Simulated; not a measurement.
# NdSb2: from a guess to a relaxed structure

The task: take a trial cell of NdSb2 to zero force and stress.

Method: DFT PBE, scalar-relativistic, plane waves, PAW; 4f electrons in the core of a trivalent norm-conserving potential.

1 further run of the same task is left out (it didn't finish). Runs told in other sessions of the task aren't counted.

## 1. The system as given

The structure is tetragonal, space group P4/mmm (No. 123). The conventional cell has a = 4.836 Å, b = 4.836 Å, c = 4.080 Å, α = 90.00°, β = 90.00°, γ = 90.00°. Nd (site symmetry 4/mmm) has 4 Sb at 2.42 Å in its first shell of neighbours. Sb (site symmetry mmm) has 2 Nd at 2.42 Å in its first shell of neighbours.

Coordinates:

```
Nd Sb
1.0
     4.83627    0.00000    0.00000
     0.00000    4.83627    0.00000
     0.00000    0.00000    4.08033
Nd Sb
1 2
Direct
  0.00000 0.00000 0.50000
  0.50000 0.00000 0.50000
  0.00000 0.50000 0.50000
```

Recipe of the guess: random cell by space group and Wyckoff sites (P4/mmm, No. 123). Its size is a rough estimate.

## 2. Probe: one point on a coarse mesh

input.yaml

```yaml
crystal:
  lattice:
    - [4.83627157, 0.0, 0.0]
    - [0.0, 4.83627157, 0.0]
    - [0.0, 0.0, 4.080332]
  atoms:
    - { symbol: Nd, position: [0.0, 0.0, 0.5] }
    - { symbol: Sb, position: [0.5, 0.0, 0.5] }
    - { symbol: Sb, position: [0.0, 0.5, 0.5] }
basis:
  ecutwfc: 660
kpoints:
  mp_grid: { grid: [4, 4, 4] }
hamiltonian:
  xc: pbe
  pseudopotentials:
    kind: paw
    paw: { Nd: "pseudopotentials/pbe/nc/lanthanide_3plus/Nd.nc.paw" }
scf:
  occupations: { method: gaussian, width: 0.1 }
  lower_state_search: "off"
output:
  forces: true
  stress: true
  eigenvalues: true
```

On the command line:

```sh
$ dft run input.yaml --threads 1 --pin off --max-ram 2560MiB --backend cpu --events-out ev --progress --plain --runs-dir out
```

The log of the run (excerpt; [...] marks lines left out):

```text
[...]
SCF converged after 9 iterations
Free energy (F): -14000.898668 eV
[...]
E sigma→0 (E₀):  -14000.889848 eV
Entropy (-TS):   -0.017640 eV (-5.880 meV/atom)
Fermi energy:    9.302304 eV
[...]
--- Forces (eV/Å), atoms counted from 1 ---
  atom   1  Nd    -0.00000000     0.00000000     0.00000000
  atom   2  Sb     0.00000000    -0.00000000    -0.00000000
  atom   3  Sb     0.00000000    -0.00000000     0.00000000
[...]
--- Stress (GPa, compression-positive) ---
       60.487561      -0.000000       0.000000
       -0.000000      60.487561      -0.000000
        0.000000      -0.000000       0.826463
  P = ⅓ Tr σ = 40.6005 GPa (406.005 kbar)
--- Band table (eV; the first three rows and the last of 18) ---
  k-point 0: bands = ["-28.2326", "-19.9341", "-19.7665", "-19.6926", "-19.6500", "-19.6500", "-19.6455", "-19.4295", "-19.4119", "-19.4119", "-19.3958", "-10.4034", "-10.4034", "-9.0248", "-1.0326", "0.3003", "8.3189", "8.3189", "9.0267", "9.5174", "9.7954", "11.2809", "11.5247", [...]
[...]
```

Wall time 6.6 s (1 thread of Arm Neoverse V1, shared host); peak memory 0.38 GiB.

Read-out: pressure 40.6 GPa, largest force 0.00 eV/Å, gap on this mesh none (metal). A guess like this is first relaxed loosely on the coarse mesh.

## 3. A loose first relaxation

input.yaml: that of step 2 with these lines changed.

```diff
@@ -25 +25,6 @@
   eigenvalues: true
+relax:
+  adjacent_minimum: "off"
+  f_tol: 0.04
+  max_steps: 70
+  cell: { stress_tol: 0.4 }
```

On the command line:

```sh
$ dft run input.yaml --threads 1 --pin off --max-ram 2560MiB --backend cpu --events-out ev --progress --plain --runs-dir out
```

The log of the run:

```text
Warning: RAYON_NUM_THREADS=1 ignored (pool sized by the plan → 1); use --threads N
Nd: read from a norm-conserving record beside PAW files; such a site has no one-centre terms, and under a hybrid no exact exchange with its core (scaled_semilocal), whatever hamiltonian.pseudopotentials.frozen_core_exchange says
Engine: dft, aarch64-unknown-linux-gnu
Pseudopotentials: kind: paw
Pseudopotential: Nd, nc, valence charge 11, recommended cutoff 653.07327 eV (normal), <dir>
Pseudopotential: Sb, paw, valence charge 15, recommended cutoff 420 eV (normal), Sb.paw
Functional definition: PBE
  parameter kappa = 0.804
  parameter beta = 0.06672455060314922
  exchange = pbe_x(kappa = kappa, mu = beta*pi^2/3)
  correlation = pbe_c(beta = beta)
Crystal: 3 atoms, lattice volume = 95.437 Å³
Basis set: ecut = 660 eV, 3685 PW (Γ), exchange–correlation on 90×90×72 points (8 copies of the dense FFT grid, shifted against one another)
Bands: 25, of which v1, the nominal top of the filled ones, is band 21 counted from 1 (20 counted from 0)
Symmetry: 16 space group operations
Space group: P4/mmm (ITA 123), of the structure as read, at distance tolerance 4.6e-5 Å
k-points: 18 of 64
Non-local potential: Nd, projectors of the file, l = 0: 2, l = 1: 2, l = 2: 2, l = 3: 1
Non-local potential: Sb, projectors of the file, l = 0: 2, l = 1: 2, l = 2: 2, l = 3: 2
PAW form: soft (Blöchl's): semilocal exchange-correlation on the pseudo side does not see the compensation charge
PAW one-centre angular grid: Sb, 590 points (default); XC on 64 Gauss nodes
Initial density: superposition of atomic densities (chi_scale 0.1, normalization cell, long waves kept (reshape's long-wave potential 0.00 eV rms))
Initial wavefunctions: pseudopotential atomic-orbital guess
Functional: x = pbe(κ = 0.804, μ = 0.2195149727645171), c = pbe(β = 0.06672455060314922)
SCF iter   1: F=—  HF=-14004.324720 eV  |F-HF|=—  |Δ(HF+E_count)|=         —  Δρ=7.04e-2  dr2=1.41e1  ethr=3.10e-3  ⟨swp⟩=6.1  Hψ=2024  notcnv=0
preconditioner: auto → LDOS  [metal: Δε(μ)=0.061 eV  Ē_g=6.227 eV  σ=0.100 eV  W_gap=0.33  n_scr=18 (ndim 8)  ℏωp=13.7 eV  f_vac=0.024  D(μ)=3.77/eV (n_scr^D=30)  β→1.0]
SCF iter   2: F=—  HF=-14001.551182 eV  |F-HF|=—  |Δ(HF+E_count)|=    2.77e0  Δρ=4.08e-2  dr2=2.43e0  ethr=3.10e-3  ⟨swp⟩=4.8  Hψ=1286  notcnv=0  defer=5
SCF iter   3: F=—  HF=-14000.919511 eV  |F-HF|=—  |Δ(HF+E_count)|=   6.32e-1  Δρ=8.71e-3  dr2=5.94e-2  ethr=3.10e-3  ⟨swp⟩=2.9  Hψ=1044  notcnv=0  defer=4
SCF iter   4: F=—  HF=-14000.902958 eV  |F-HF|=—  |Δ(HF+E_count)|=   1.66e-2  Δρ=4.36e-3  dr2=1.72e-2  ethr=1.45e-4  ⟨swp⟩=2.0  Hψ=928  notcnv=0  defer=6
SCF iter   5: F=—  HF=-14000.898941 eV  |F-HF|=—  |Δ(HF+E_count)|=   4.02e-3  Δρ=1.77e-3  dr2=2.58e-3  ethr=4.20e-5  ⟨swp⟩=3.0  Hψ=879  notcnv=0  defer=6
SCF iter   6: F=—  HF=-14000.898650 eV  |F-HF|=—  |Δ(HF+E_count)|=   2.91e-4  Δρ=3.64e-4  dr2=1.24e-4  ethr=6.29e-6  ⟨swp⟩=2.0  Hψ=806  notcnv=0  defer=6
SCF iter   7: F=—  HF=-14000.898655 eV  |F-HF|=—  |Δ(HF+E_count)|=   5.06e-6  Δρ=9.16e-5  dr2=9.31e-6  ethr=3.02e-7  ⟨swp⟩=2.0  Hψ=813  notcnv=0  defer=6
SCF iter   8: F=—  HF=-14000.898666 eV  |F-HF|=—  |Δ(HF+E_count)|=   1.11e-5  Δρ=3.31e-5  dr2=1.22e-6  ethr=2.27e-8  ⟨swp⟩=2.0  Hψ=569  notcnv=0  defer=6
SCF iter   9: F=-14000.898668 eV  HF=-14000.898668 eV  |F-HF|=1.13e-7  |Δ(HF+E_count)|=   1.87e-6  Δρ=7.24e-6  dr2=2.48e-8  ethr=2.44e-10  ⟨swp⟩=7.1  Hψ=2523  notcnv=0
SCF 1 converged in 9 iterations: F = -14000.898668 eV  dr2 = 2.48e-8
relax step   1: F+E_penalty+E_count = -14000.89866801 eV  Δ(F+E_penalty+E_count) = +0.000e0 eV  max|allowed force component| = 1.725e-28 eV/Å  Δτ_max = 0.0000 Å  P = +40.601 GPa  Ω = 95.437 Å³  (9 SCF iters, dr2 threshold 1.00e-7 eV, accepted)
Crystal: 3 atoms, lattice volume = 105.050 Å³
Basis set: ecut = 660 eV, 4061 PW (Γ), exchange–correlation on 90×90×72 points (8 copies of the dense FFT grid, shifted against one another)
Initial density: handed on by an earlier stage of this run
Initial wavefunctions: those handed on with the density
iter 1 solved again at ethr=6.21e-4 eV; its pass at ethr=3.10e-3 eV (dr2=2.54e-1 eV) is discarded
SCF iter   1: F=—  HF=-14003.935820 eV  |F-HF|=—  |Δ(HF+E_count)|=         —  Δρ=8.59e-3  dr2=2.57e-1  ethr=6.21e-4  ⟨swp⟩=1.2  Hψ=3013  notcnv=0
preconditioner: auto → LDOS  [metal: Δε(μ)=0.077 eV  Ē_g=6.137 eV  σ=0.100 eV  W_gap=0.41  n_scr=26 (ndim 8)  ℏωp=13.1 eV  f_vac=0.086  D(μ)=1.80/eV (n_scr^D=10)  β→1.0]
SCF iter   2: F=—  HF=-14003.873585 eV  |F-HF|=—  |Δ(HF+E_count)|=   6.22e-2  Δρ=6.48e-3  dr2=1.12e-1  ethr=6.21e-4  ⟨swp⟩=3.1  Hψ=742  notcnv=0
SCF iter   3: F=—  HF=-14003.877550 eV  |F-HF|=—  |Δ(HF+E_count)|=   3.96e-3  Δρ=1.87e-3  dr2=6.45e-3  ethr=2.74e-4  ⟨swp⟩=2.4  Hψ=732  notcnv=0  defer=1
SCF iter   4: F=—  HF=-14003.877854 eV  |F-HF|=—  |Δ(HF+E_count)|=   3.04e-4  Δρ=8.34e-4  dr2=6.11e-4  ethr=1.57e-5  ⟨swp⟩=2.2  Hψ=821  notcnv=0  defer=1
SCF iter   5: F=—  HF=-14003.878001 eV  |F-HF|=—  |Δ(HF+E_count)|=   1.48e-4  Δρ=3.36e-4  dr2=9.45e-5  ethr=1.49e-6  ⟨swp⟩=2.0  Hψ=798  notcnv=0  defer=1
SCF iter   6: F=—  HF=-14003.878109 eV  |F-HF|=—  |Δ(HF+E_count)|=   1.07e-4  Δρ=1.37e-4  dr2=1.55e-5  ethr=2.30e-7  ⟨swp⟩=2.2  Hψ=634  notcnv=0  defer=1
SCF iter   7: F=—  HF=-14003.878135 eV  |F-HF|=—  |Δ(HF+E_count)|=   2.60e-5  Δρ=4.20e-5  dr2=2.05e-6  ethr=3.77e-8  ⟨swp⟩=2.0  Hψ=640  notcnv=0  defer=1
SCF iter   8: F=-14003.878137 eV  HF=-14003.878137 eV  |F-HF|=1.38e-8  |Δ(HF+E_count)|=   2.36e-6  Δρ=6.51e-6  dr2=8.20e-8  ethr=7.32e-10  ⟨swp⟩=8.2  Hψ=2291  notcnv=0
SCF 2 converged in 8 iterations: F = -14003.878137 eV  dr2 = 8.20e-8
relax step   2: F+E_penalty+E_count = -14003.87813727 eV  Δ(F+E_penalty+E_count) = -2.979e0 eV  max|allowed force component| = 3.747e-30 eV/Å  Δτ_max = 0.0000 Å  P = +26.928 GPa  Ω = 105.050 Å³  energy of the carried Pulay correction = -1.279e-4 eV  (8 SCF iters, dr2 threshold 3.00e-7 eV, accepted)
Crystal: 3 atoms, lattice volume = 115.048 Å³
Basis set: ecut = 660 eV, 4377 PW (Γ), exchange–correlation on 90×90×72 points (8 copies of the dense FFT grid, shifted against one another)
iter 1 solved again at ethr=3.64e-4 eV; its pass at ethr=3.10e-3 eV (dr2=1.49e-1 eV) is discarded
SCF iter   1: F=—  HF=-14005.848548 eV  |F-HF|=—  |Δ(HF+E_count)|=         —  Δρ=6.78e-3  dr2=1.50e-1  ethr=3.64e-4  ⟨swp⟩=1.0  Hψ=2963  notcnv=0
preconditioner: auto → LDOS  [metal: Δε(μ)=0.022 eV  Ē_g=5.815 eV  σ=0.100 eV  W_gap=0.12  n_scr=26 (ndim 8)  ℏωp=12.5 eV  f_vac=0.096  D(μ)=3.48/eV (n_scr^D=26)  β→1.0]
SCF iter   2: F=—  HF=-14005.801031 eV  |F-HF|=—  |Δ(HF+E_count)|=   4.75e-2  Δρ=3.44e-3  dr2=2.86e-2  ethr=3.64e-4  ⟨swp⟩=2.4  Hψ=655  notcnv=0
SCF iter   3: F=—  HF=-14005.789313 eV  |F-HF|=—  |Δ(HF+E_count)|=   1.17e-2  Δρ=2.18e-3  dr2=1.26e-2  ethr=6.96e-5  ⟨swp⟩=2.0  Hψ=649  notcnv=0
SCF iter   4: F=—  HF=-14005.803647 eV  |F-HF|=—  |Δ(HF+E_count)|=   1.43e-2  Δρ=1.38e-3  dr2=5.88e-3  ethr=3.06e-5  ⟨swp⟩=2.1  Hψ=658  notcnv=0
SCF iter   5: F=—  HF=-14005.805229 eV  |F-HF|=—  |Δ(HF+E_count)|=   1.58e-3  Δρ=9.74e-4  dr2=2.92e-3  ethr=1.43e-5  ⟨swp⟩=1.3  Hψ=471  notcnv=0
SCF iter   6: F=—  HF=-14005.806839 eV  |F-HF|=—  |Δ(HF+E_count)|=   1.61e-3  Δρ=2.38e-4  dr2=8.37e-5  ethr=7.11e-6  ⟨swp⟩=2.0  Hψ=603  notcnv=0
SCF iter   7: F=—  HF=-14005.806987 eV  |F-HF|=—  |Δ(HF+E_count)|=   1.47e-4  Δρ=8.77e-5  dr2=5.74e-6  ethr=2.04e-7  ⟨swp⟩=2.1  Hψ=793  notcnv=0
SCF iter   8: F=—  HF=-14005.807003 eV  |F-HF|=—  |Δ(HF+E_count)|=   1.60e-5  Δρ=4.01e-5  dr2=2.22e-6  ethr=1.40e-8  ⟨swp⟩=2.0  Hψ=803  notcnv=0
SCF iter   9: F=—  HF=-14005.807004 eV  |F-HF|=—  |Δ(HF+E_count)|=   1.17e-6  Δρ=2.02e-5  dr2=9.79e-7  ethr=5.41e-9  ⟨swp⟩=2.9  Hψ=822  notcnv=0
SCF iter  10: F=-14005.807004 eV  HF=-14005.807004 eV  |F-HF|=1.30e-8  |Δ(HF+E_count)|=   9.97e-8  Δρ=5.57e-6  dr2=3.85e-8  ethr=7.32e-10  ⟨swp⟩=4.4  Hψ=1865  notcnv=0
SCF 3 converged in 10 iterations: F = -14005.807004 eV  dr2 = 3.85e-8
relax step   3: F+E_penalty+E_count = -14005.80700396 eV  Δ(F+E_penalty+E_count) = -1.929e0 eV  max|allowed force component| = 8.415e-30 eV/Å  Δτ_max = 0.0000 Å  P = +14.968 GPa  Ω = 115.048 Å³  energy of the carried Pulay correction = -2.493e-4 eV  (10 SCF iters, dr2 threshold 3.00e-7 eV, accepted)
[... from here on, the SCF cycles and remarks between the steps are left out ...]
relax step   4: F+E_penalty+E_count = -14007.01106839 eV  Δ(F+E_penalty+E_count) = -1.204e0 eV  max|allowed force component| = 8.809e-30 eV/Å  Δτ_max = 0.0000 Å  P = +7.618 GPa  Ω = 123.287 Å³  energy of the carried Pulay correction = -3.443e-4 eV  (8 SCF iters, dr2 threshold 3.00e-7 eV, accepted)
relax step   5: F+E_penalty+E_count = -14007.79097397 eV  Δ(F+E_penalty+E_count) = -7.799e-1 eV  max|allowed force component| = 8.513e-30 eV/Å  Δτ_max = 0.0000 Å  P = +3.441 GPa  Ω = 126.542 Å³  energy of the carried Pulay correction = -3.871e-4 eV  (8 SCF iters, dr2 threshold 3.00e-7 eV, accepted)
relax step   6: F+E_penalty+E_count = -14008.08884296 eV  Δ(F+E_penalty+E_count) = -2.979e-1 eV  max|allowed force component| = 1.315e-29 eV/Å  Δτ_max = 0.0000 Å  P = +1.378 GPa  Ω = 126.774 Å³  energy of the carried Pulay correction = -3.978e-4 eV  (8 SCF iters, dr2 threshold 3.00e-7 eV, accepted)
relax step   7: F+E_penalty+E_count = -14008.13018939 eV  Δ(F+E_penalty+E_count) = -4.135e-2 eV  max|allowed force component| = 4.996e-29 eV/Å  Δτ_max = 0.0000 Å  P = +0.501 GPa  Ω = 127.317 Å³  energy of the carried Pulay correction = -4.075e-4 eV  (6 SCF iters, dr2 threshold 3.00e-7 eV, accepted)
relax step   8: F+E_penalty+E_count = -14008.13324315 eV  Δ(F+E_penalty+E_count) = -3.054e-3 eV  max|allowed force component| = 1.443e-29 eV/Å  Δτ_max = 0.0000 Å  P = +0.065 GPa  Ω = 129.042 Å³  energy of the carried Pulay correction = -4.244e-4 eV  (6 SCF iters, dr2 threshold 3.00e-7 eV, accepted)
relax step   9: F+E_penalty+E_count = -14008.19267795 eV  Δ(F+E_penalty+E_count) = -5.943e-2 eV  max|allowed force component| = 7.889e-30 eV/Å  Δτ_max = 0.0000 Å  P = +0.605 GPa  Ω = 129.042 Å³  stress off target by 8.40e-1 GPa  SCF on the basis re-selected at this cell (its energy is not comparable with the rows above)  (6 SCF iters)
relax step  10: F+E_penalty+E_count = -14008.19772562 eV  Δ(F+E_penalty+E_count) = -5.048e-3 eV  max|allowed force component| = 1.551e-29 eV/Å  Δτ_max = 0.0000 Å  P = +0.060 GPa  Ω = 130.968 Å³  energy of the carried Pulay correction = -1.938e-5 eV  (6 SCF iters, dr2 threshold 3.00e-7 eV, accepted)
iter 1 solved again at ethr=2.39e-7 eV; its pass at ethr=3.10e-3 eV (dr2=9.79e-5 eV) is discarded
SCF iter   1: F=—  HF=-14008.197704 eV  |F-HF|=—  |Δ(HF+E_count)|=         —  Δρ=4.12e-6  dr2=1.20e-8  ethr=2.39e-7  ⟨swp⟩=3.6  Hψ=3461  notcnv=0
eigensolver tolerance schedule: the retry pair's looser diagonalisation over-reported the residual by 8140.55 of it (diagonalisation noise at 1.68 of the residual, at the tolerance the schedule requests for it); recorded, not acted on — ethr = c·dr2/N_el stays at c = 1.0e-1
preconditioner: auto → LDOS  [insulator: Δε(μ)=0.145 eV  Ē_g=5.376 eV  σ=0.100 eV  W_gap=0.67  n_scr=22 (ndim 8)  ℏωp=11.7 eV  f_vac=0.111  D(μ)=3.49/eV (n_scr^D=22)  ε∞_Penn≈5.7  β→1.0]
SCF iter   2: F=—  HF=-14008.197741 eV  |F-HF|=—  |Δ(HF+E_count)|=   3.75e-5  Δρ=1.46e-6  dr2=3.88e-9  ethr=2.93e-11  ⟨swp⟩=3.7  Hψ=1239  notcnv=0
SCF iter   3: F=-14008.197741 eV  HF=-14008.197741 eV  |F-HF|=5.22e-10  |Δ(HF+E_count)|=  5.64e-11  Δρ=6.64e-7  dr2=7.38e-10  ethr=4.68e-12  ⟨swp⟩=6.8  Hψ=2024  notcnv=0
SCF 11 converged in 3 iterations: F = -14008.197741 eV  dr2 = 7.38e-10
relax step  11: F+E_penalty+E_count = -14008.19774124 eV  Δ(F+E_penalty+E_count) = -1.562e-5 eV  max|allowed force component| = 8.362e-29 eV/Å  Δτ_max = 0.0000 Å  P = +0.059 GPa  Ω = 130.968 Å³  stress off target by 6.99e-2 GPa  SCF on the basis re-selected at this cell (its energy is not comparable with the rows above)  (3 SCF iters)
basis re-selected at this cell: Δ(F+E_penalty+E_count) = -1.562e-5 eV, ΔP = -0.000 GPa vs the last step (what re-selecting the basis moved, of the pressure what is left beyond the Pulay correction that the steps carried, after the strain that the cell walked since its last selection, with what the two solves' SCF thresholds leave and, on support functions, any second-order correction that the steps lacked; it is no measure of the basis error at this ecutwfc). This SCF's stress stands 6.99e-2 GPa from its target on what of the cell is left free (relax.cell.stress_tol is 4.00e-1 GPa) and its largest allowed force component is 8.36e-29 eV/Å (relax.f_tol is 4.00e-2 eV/Å): within both
SCF converged after 3 iterations
Free energy (F): -14008.197741 eV
Harris-Foulkes:  -14008.197741 eV  (|F-HF|=5.22e-10)
Internal energy: -14008.180291 eV  (E = F + TS)
E sigma→0 (E₀):  -14008.189016 eV
Entropy (-TS):   -0.017450 eV (-5.817 meV/atom)
Fermi energy:    5.637311 eV
--- Per-component energies (eV) ---
  E_band       = -566.155442
  E_kinetic    = 652.145344
  E_local      = -4623.948086  (includes V_loc(G=0)·N_el)
  E_nonlocal   = 775.937186
  E_hartree    = 1993.118384
  E_xc         = -528.948805
  E_vxc        = -368.940521  (∫ρ·V_xc dr)
  E_paw        = -9149.903221  (= ΣΔE_a)
  E_vpaw       = -987.587840  (= ΣTr[D̂ρ^β])
  E_aug_tail   = -0.000000  (compensation charges beyond the density's cutoff)
  E_ewald      = -3126.581092
  E_smearing   = -0.017450  (= −TS)
  E_closure    = 0.000000  (closes the sum)
  Σ components = -14008.197741   (vs F -14008.197741, Δ=0.00e0)
--- Forces (eV/Å), atoms counted from 1 ---
  atom   1  Nd    -0.00000000    -0.00000000     0.00000000
  atom   2  Sb     0.00000000     0.00000000     0.00000000
  atom   3  Sb     0.00000000    -0.00000000     0.00000000
  max |Σ_I F_I| component: 1.28e-28 eV/Å
--- Stress (GPa, compression-positive) ---
        0.069889       0.000000       0.000000
        0.000000       0.069889       0.000000
        0.000000       0.000000       0.038415
  P = ⅓ Tr σ = 0.0594 GPa (0.594 kbar)
--- Band table (eV; the first three rows and the last of 18) ---
  k-point 0: bands = ["-31.9884", "-22.7435", "-22.7418", "-22.7209", "-22.7209", "-22.6440", "-22.6370", "-22.6113", "-22.6077", "-22.5877", "-22.5877", "-13.1731", "-13.1731", "-12.8185", "-3.5635", "-2.9679", "4.1755", "4.1755", "5.3288", "6.0812", "6.0812", "6.8785", "8.6409", "9.0781", "9.2109"]
  k-point 1: bands = ["-31.9581", "-22.7320", "-22.7305", "-22.7262", "-22.7262", "-22.6435", "-22.6366", "-22.6024", "-22.5990", "-22.5933", "-22.5933", "-13.1946", "-13.1298", "-13.1298", "-3.0421", "-2.4744", "4.6272", "4.6272", "4.9883", "6.0280", "6.4725", "6.4725", "7.2597", "7.8195", "7.8195"]
  k-point 2: bands = ["-31.9274", "-22.7315", "-22.7315", "-22.7218", "-22.7206", "-22.6430", "-22.6361", "-22.5989", "-22.5989", "-22.5921", "-22.5889", "-13.5432", "-13.0857", "-13.0857", "-2.3132", "-1.7904", "3.0337", "3.9196", "5.5282", "5.5282", "6.0610", "6.0610", "7.1824", "7.1824", "7.7437"]
  k-point 17: bands = ["-31.9254", "-22.7320", "-22.7309", "-22.7218", "-22.7218", "-22.6398", "-22.6398", "-22.6000", "-22.5981", "-22.5971", "-22.5971", "-13.5390", "-13.0803", "-13.0803", "-1.5829", "-1.5829", "3.0067", "3.0067", "3.6548", "4.4023", "4.4044", "7.6709", "8.0755", "8.0755", "8.3898"]
--- Relaxed structure (9 steps of the walk, 9 accepted, 2 SCFs on fresh bases) ---
  F+E_penalty+E_count = -14008.19774124 eV   max|allowed force component| = 8.362e-29 eV/Å   (the final SCF, on the basis selected at the relaxed cell)
  cell:  # Å, volume = 130.9680 Å³
    - [6.07844089177571, 2.6655757521444358e-33, 8.11745528696917e-35]
    - [-5.955348454611823e-34, 6.07844089177571, 1.2261011524200812e-34]
    - [7.563311022662912e-34, 1.0344538545953767e-34, 3.5447119521436874]
  atoms:
    - { symbol: Nd, position: [-1.3446622025013039e-34, -6.006408934445284e-34, 0.4999999999999999] }
    - { symbol: Sb, position: [0.49999999999999994, 5.6413402940478525e-34, 0.4999999999999999] }
    - { symbol: Sb, position: [2.492221481237237e-35, 0.49999999999999994, 0.4999999999999999] }
```

It took 78 s on 1 thread of Arm Neoverse V1, shared host; peak memory 0.44 GiB.

Step by step:

```
step  energy from step 1 (eV/cell)  largest force component (eV/Å)  pressure (GPa)  volume (Å³)
   1                        0.0000                          0.0000           40.60        95.44
   2                       -2.9795                          0.0000           26.93       105.05
   3                       -4.9083                          0.0000           14.97       115.05
   4                       -6.1124                          0.0000            7.62       123.29
   5                       -6.8923                          0.0000            3.44       126.54
   6                       -7.1902                          0.0000            1.38       126.77
   7                       -7.2315                          0.0000            0.50       127.32
   8                       -7.2346                          0.0000            0.07       129.04
   9                       -7.2940                          0.0000            0.60       129.04
  10                       -7.2991                          0.0000            0.06       130.97
  11                       -7.2991                          0.0000            0.06       130.97
```

Step 1 is the start. Steps 9, 11 each repeat the geometry before them on a plane-wave basis chosen anew, so the energy can jump there without any move.

|  | before | after | change |
| --- | --- | --- | --- |
| a (Å) | 4.836 | 6.078 | +25.7 % |
| b (Å) | 4.836 | 6.078 | +25.7 % |
| c (Å) | 4.080 | 3.545 | -13.1 % |
| volume (Å³/atom) | 31.81 | 43.66 | +37.2 % |
| shortest distance (Å) | 2.418 | 3.039 | +25.7 % |
| space group (0.01 Å) | P4/mmm | P4/mmm | same |

The run keeps the 16 symmetry operations of the start, so it could not have lowered the symmetry.

[end of part 1 of 3]
